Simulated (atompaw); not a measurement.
**A PAW (atompaw) potential for curium, from input to tests**

Do these settings give a usable potential? It is generated, then checked for scattering, ghosts and hardness.

Method: atompaw 4.2.0.5, PBE, scalar-relativistic.

### 1 The atom and the settings

Typed settings, in words:

| Item | Value |
| --- | --- |
| element | curium (Cm, Z = 96) |
| type | PAW |
| frozen core | [Xe] 4f14 5d10 |
| valence charge | 18 |
| reference configuration | 5f7 6s2 6p6 6d1 7s2 7p0 |
| partial waves | 6s (bound): rc 1.75 bohr; 7s (bound): rc 2.55 bohr; 6p (bound): rc 2.60 bohr; 7p (bound, empty): rc 2.60 bohr; 6d (bound): rc 2.60 bohr; 6d channel at 0.11 Ry: rc 2.60 bohr; 5f (bound): rc 1.60 bohr; 5f channel at 0.25 Ry: rc 2.60 bohr |
| local potential | bessel scheme, radius 2.30 bohr |
| core correction | smooth core density matched at 1.95 bohr |
| augmentation charge | besselshape compensation charge, radius 2.40 bohr; PAW radius 2.60 bohr; waves and projectors: custom polynom vanderbiltortho |

The outer shells as boxes (Hund's rule for the drawing; the calculation is spin-unpolarised):

```
[Xe] core
4f [↑↓][↑↓][↑↓][↑↓][↑↓][↑↓][↑↓]
5d [↑↓][↑↓][↑↓][↑↓][↑↓]
5f [↑ ][↑ ][↑ ][↑ ][↑ ][↑ ][↑ ]
6s [↑↓]
6p [↑↓][↑↓][↑↓]
6d [↑ ][  ][  ][  ][  ]
7s [↑↓]
7p [  ][  ][  ]
```

The nodes and maxima of the atom's own shells, from an earlier all-electron run, set the scale for the radii.

All-electron outer shells of the reference configuration (PBE, scalar-relativistic, ld1.x):

```json
{"shell": "5p", "level (eV)": "-247.49", "outermost node (bohr)": "0.38", "outermost maximum (bohr)": "0.65"}
{"shell": "5d", "level (eV)": "-121.04", "outermost node (bohr)": "0.40", "outermost maximum (bohr)": "0.73"}
{"shell": "6s", "level (eV)": "-56.05", "outermost node (bohr)": "0.72", "outermost maximum (bohr)": "1.23"}
{"shell": "6p", "level (eV)": "-25.95", "outermost node (bohr)": "0.82", "outermost maximum (bohr)": "1.49"}
{"shell": "5f", "level (eV)": "-6.80", "outermost node (bohr)": "0.40", "outermost maximum (bohr)": "0.91"}
{"shell": "7s", "level (eV)": "-4.53", "outermost node (bohr)": "1.60", "outermost maximum (bohr)": "3.23"}
{"shell": "6d", "level (eV)": "-2.01", "outermost node (bohr)": "0.98", "outermost maximum (bohr)": "2.25"}
{"shell": "7p", "level (eV)": "-1.11", "outermost node (bohr)": "2.06", "outermost maximum (bohr)": "4.82"}
```

### 2 Generation

File Cm.input:

```
Cm 96
GGA-PBE scalarrelativistic loggrid 2001 logderivrange -6 5 276
7 7 6 5 0 0
7 1 0
6 2 1
5 3 7
0 0 0
c
c
c
c
c
v
v
c
c
c
c
v
v
c
c
c
v
c
v
3
2.60 2.40 2.30 1.95
n
n
y
0.11
n
y
0.25
n
custom polynom vanderbiltortho besselshape
bessel
1.75
2.55
2.60
2.60
2.60
2.60
1.60
2.60
PWSCFOUT
UPFDX 0.0125d0 UPFXMIN -7.d0 UPFZMESH 96.d0
END
```

Command:

```sh
atompaw < Cm.input > Cm.log
```

What the program wrote to the file Cm (summary file):

```text
 Completed calculations for Cm (AE)

 Exchange-correlation type: GGA, Perdew-Burke-Ernzerhof

 Radial integration grid is logarithmic 
 r0 =   7.2470609E-05 h =   6.9571785E-03   n =      2001 rmax =   8.0000000E+01

 Scalar relativistic calculation

 AEatom converged in  40 iterations
   nz     =  96.00
   delta  =       1.883321763943E-15

 All Electron Orbital energies:         
  n  l      occupancy      energy
  1  0      2.0000000E+00 -9.4802905E+03
  2  0      2.0000000E+00 -1.8021927E+03
  3  0      2.0000000E+00 -4.6143840E+02
  4  0      2.0000000E+00 -1.2071023E+02
  5  0      2.0000000E+00 -2.7512302E+01
  6  0      2.0000000E+00 -4.1197810E+00
  7  0      2.0000000E+00 -3.3271247E-01
  2  1      6.0000000E+00 -1.4717733E+03
  3  1      6.0000000E+00 -3.7073487E+02
  4  1      6.0000000E+00 -9.1163592E+01
  5  1      6.0000000E+00 -1.8190358E+01
  6  1      6.0000000E+00 -1.9072927E+00
  7  1      0.0000000E+00 -8.1756462E-02
  3  2      1.0000000E+01 -2.9766540E+02
  4  2      1.0000000E+01 -6.3372872E+01
  5  2      1.0000000E+01 -8.8965289E+00
  6  2      1.0000000E+00 -1.4749903E-01
  4  3      1.4000000E+01 -3.4567347E+01
  5  3      7.0000000E+00 -4.9976297E-01

 Total energy
   Total                    :   -62451.32675695233775

 ---
 Completed calculations for Cm (SC)

 Exchange-correlation type: GGA, Perdew-Burke-Ernzerhof

 Radial integration grid is logarithmic 
 r0 =   7.2470609E-05 h =   6.9571785E-03   n =      2001 rmax =   8.0000000E+01

 Scalar relativistic calculation

 SCatom converged in   4 iterations
   nz     =  96.00
   delta  =       7.713101389596E-16

 Valence Electron Orbital energies:         
  n  l      occupancy      energy
   6  0      2.0000000E+00 -4.1197810E+00
   7  0      2.0000000E+00 -3.3271247E-01
   6  1      6.0000000E+00 -1.9072927E+00
   7  1      0.0000000E+00 -8.1756462E-02
   6  2      1.0000000E+00 -1.4749903E-01
   5  3      7.0000000E+00 -4.9976296E-01

 Total energy
   Total                    :   -62451.32675689079042
   Valence                  :    -1181.12206683076374

 PAW parameters: 
       lmax =            3
         rc =    2.6092633575966686     
        irc =         1509
   rc_shape =    2.4002655634521326     
    rc_vloc =    2.3021305601091600     
    rc_core =    1.9617059089467186     
   Vloc: truncated form - Vps(r)=A.sin(qr)/r for r<rc
   Projector type: polynomial pseudization + Vanderbilt ortho.
   Bessel compensation charge shape zeroed at   2.4003E+00

 Number of basis functions     8
 No.   n  nodes  l      Energy         Cp coeff         Occ
  1    6    5    0   -0.4119781E+01 -0.1405641E+00  0.2000000E+01
  2    7    6    0   -0.3327125E+00  0.1881025E+02  0.2000000E+01
  3    6    4    1   -0.1907293E+01  0.7079631E+01  0.6000000E+01
  4    7    5    1   -0.8175646E-01  0.2989837E+03  0.0000000E+00
  5    6    3    2   -0.1474990E+00  0.4966887E+04  0.1000000E+01
  6  999    4    2    0.1100000E+00  0.1129574E+04  0.0000000E+00
  7    5    1    3   -0.4997630E+00 -0.1142783E+00  0.7000000E+01
  8  999    2    3    0.2500000E+00  0.5460655E+01  0.0000000E+00

 Eigenvalues of overlap operator (in the basis of projectors):
    1        4.28786774E-01
    2        6.22408286E-01
    3        7.18129945E-01
    4        1.37053917E+00
    5        1.96721804E+01
    6        2.76708033E+02
    7        4.64866596E+03
    8        6.12394093E+03

 Orbital leakage outside PAW augmentation regions
   orb  is_core?  %out_of_sphere
   1 0    T           0.00
   2 0    T           0.00
   3 0    T           0.00
   4 0    T           0.00
   5 0    T           0.00
   6 0    F           0.90
   7 0    F          83.91
   2 1    T           0.00
   3 1    T           0.00
   4 1    T           0.00
   5 1    T           0.00
   6 1    F           6.70
   7 1    F          96.95
   3 2    T           0.00
   4 2    T           0.00
   5 2    T           0.00
   6 2    F          58.80
   4 3    T           0.00
   5 3    F           3.11

 Summary of PAW energies
   Total valence energy     :  -1181.12206446087043
   Smooth energy            :     96.59457462902876
   One center               :  -1277.71663908989922
   Smooth kinetic           :     59.08435675432308
   Vloc energy              :     32.88841550260928
   Smooth exch-corr         :    -16.92272149806747
   One-center xc            :  -1003.06301040128483
```

Run time: 10 s. Hardware: 1 thread of AMD EPYC 9R45, shared host.

All-electron and pseudo partial waves u(r) = r·R(r), from the program's wave files:

```tsv
r (bohr)	7p AE	7p PS	7s AE	7s PS
0.100	0.0537	-0.0022	0.0901	-0.0493
0.200	-0.0507	-0.0085	-0.1033	-0.0968
0.300	-0.0562	-0.0187	-0.0558	-0.1405
0.400	0.0353	-0.0322	0.1156	-0.1789
0.500	0.1003	-0.0482	0.1767	-0.2103
0.600	0.1042	-0.0657	0.1151	-0.2334
0.700	0.0626	-0.0839	-0.0048	-0.2475
0.800	0.0007	-0.1016	-0.1254	-0.2516
0.900	-0.0621	-0.1177	-0.2155	-0.2456
1.000	-0.1148	-0.1313	-0.2648	-0.2293
1.100	-0.1527	-0.1413	-0.2751	-0.2033
1.200	-0.1751	-0.1469	-0.2535	-0.1682
1.300	-0.1833	-0.1477	-0.2082	-0.1250
1.400	-0.1794	-0.1433	-0.1470	-0.0750
1.500	-0.1657	-0.1335	-0.0767	-0.0197
1.600	-0.1446	-0.1184	-0.0023	0.0393
1.700	-0.1179	-0.0985	0.0723	0.1004
1.800	-0.0875	-0.0743	0.1443	0.1617
1.900	-0.0547	-0.0465	0.2120	0.2217
2.000	-0.0206	-0.0161	0.2741	0.2789
2.100	0.0139	0.0160	0.3302	0.3321
2.200	0.0482	0.0490	0.3799	0.3805
2.300	0.0818	0.0820	0.4232	0.4234
2.400	0.1143	0.1143	0.4605	0.4605
2.500	0.1455	0.1455	0.4920	0.4920
2.600	0.1752	0.1752	0.5180	0.5180
```

### 3 Scattering by logarithmic derivatives

Taken from the files of the generation run. The phase is arctan(r·u′/u) with u = r·R, unwrapped, with energies in Ry. A pole is an energy at which the radial function vanishes at the test radius. The pseudo phase is shifted by a multiple of π to meet the all-electron one at the reference energy. Levels narrower than the energy grid can be missing from the poles. The last column is the largest difference on the grid between −1 and +1 Ry.

| channel | radius (bohr) | reference (Ry) | poles AE | poles PS | window around the reference with phases within 0.05 rad (Ry) | largest difference near zero (rad) |
| --- | --- | --- | --- | --- | --- | --- |
| s | 2.61 | -0.33 | -4.00, 3.92 | -4.00, 3.65 | the whole range | 0.008 |
| p | 2.61 | -0.08 | -1.47 | -1.47 | the whole range | 0.000 |
| d | 2.61 | -0.15 | 1.47 | 1.47 | below 4.8 | 0.000 |
| f | 2.61 | -0.50 | -0.37 | -0.37 | below 2.1 | 0.001 |

Phases (rad) along the scan:

```tsv
E (Ry)	s AE	s PS	p AE	p PS
-6.00	1.382	1.381	1.394	1.394
-5.52	1.364	1.364	1.383	1.383
-5.04	1.334	1.334	1.370	1.370
-4.56	1.245	1.244	1.353	1.353
-4.08	-1.465	-1.465	1.329	1.329
-3.60	-1.716	-1.716	1.294	1.294
-3.12	-1.767	-1.768	1.230	1.229
-2.64	-1.804	-1.805	1.058	1.058
-2.16	-1.844	-1.844	-0.266	-0.266
-1.68	-1.895	-1.895	-1.471	-1.471
-1.20	-1.969	-1.970	-1.642	-1.642
-0.72	-2.095	-2.095	-1.721	-1.721
-0.24	-2.350	-2.350	-1.783	-1.783
0.24	-2.958	-2.960	-1.850	-1.850
0.72	-3.817	-3.825	-1.940	-1.940
1.20	-4.256	-4.264	-2.092	-2.093
1.68	-4.447	-4.455	-2.413	-2.418
2.16	-4.549	-4.558	-3.158	-3.179
2.64	-4.613	-4.623	-3.947	-3.967
3.12	-4.658	-4.670	-4.294	-4.308
3.60	-4.692	-4.709	-4.452	-4.463
4.08	-4.721	-4.743	-4.540	-4.550
4.56	-4.747	-4.778	-4.596	-4.607
```

### 4 Cutoff and ghost test in a Bessel basis

A separate test, outside the generator: the pseudo-atom's Hamiltonian at the reference potential is diagonalised in spherical Bessel functions j_l(qr) that vanish at 20 bohr, with q² up to the cutoff.

All-electron valence levels (Ry): 6s -4.1198, 7s -0.3327, 6p -1.9073, 7p -0.0818, 6d -0.1475, 5f -0.4998. The lowest levels of each channel (Ry) by cutoff; the last column sums, over occupied levels, occupation times the distance from the level at 400 Ry. A positive value at high cutoff is not a bound level.

```tsv
cutoff (Ry)	s #1	s #2	p #1	p #2	d #1	f #1	Σ f·Δε (mRy)
8	-4.1067	-0.3322	-1.8879	-0.0801	-0.1383	0.0958	4322.1
18	-4.1182	-0.3327	-1.9070	-0.0817	-0.1474	0.0958	4174.3
35	-4.1197	-0.3327	-1.9073	-0.0817	-0.1475	-0.4487	357.8
60	-4.1198	-0.3327	-1.9073	-0.0817	-0.1475	-0.4951	32.7
80	-4.1198	-0.3327	-1.9073	-0.0817	-0.1475	-0.4992	3.8
100	-4.1198	-0.3327	-1.9073	-0.0817	-0.1475	-0.4994	2.4
120	-4.1198	-0.3327	-1.9073	-0.0817	-0.1475	-0.4997	0.6
160	-4.1198	-0.3327	-1.9073	-0.0817	-0.1475	-0.4997	0.2
400	-4.1198	-0.3327	-1.9073	-0.0817	-0.1475	-0.4998	0.0
```

The sum stays within 10 mRy from 80 Ry and within 1 mRy from 120 Ry. The sum leaves out empty levels, which can need more. Ghost test: no level below the all-electron spectrum of its channel (s, p, d, f tested).

### 5 What came out

```
                                                quantity                                              value
               cutoffs for 10 and 1 mRy, occupied levels                                   80 Ry and 120 Ry
                                            bound ghosts                                         none found
largest phase difference near zero energy, channels read                                          0.008 rad
         lowest eigenvalue of the overlap (Bessel basis)                                          0.355 (f)
        share of valence orbitals outside the PAW sphere  6s 1 %, 7s 84 %, 6p 7 %, 7p 97 %, 6d 59 %, 5f 3 %
                                                UPF file                                            written
```

It counts as hard, with 80 Ry needed at the looser tolerance. The slowest occupied level is 5f: taken alone it needs 80 Ry to come within 1 mRy, against 21 Ry for 6s. No bound ghost shows below the valence levels. Near zero energy the phases of the channels with partial waves agree within 0.008 rad.
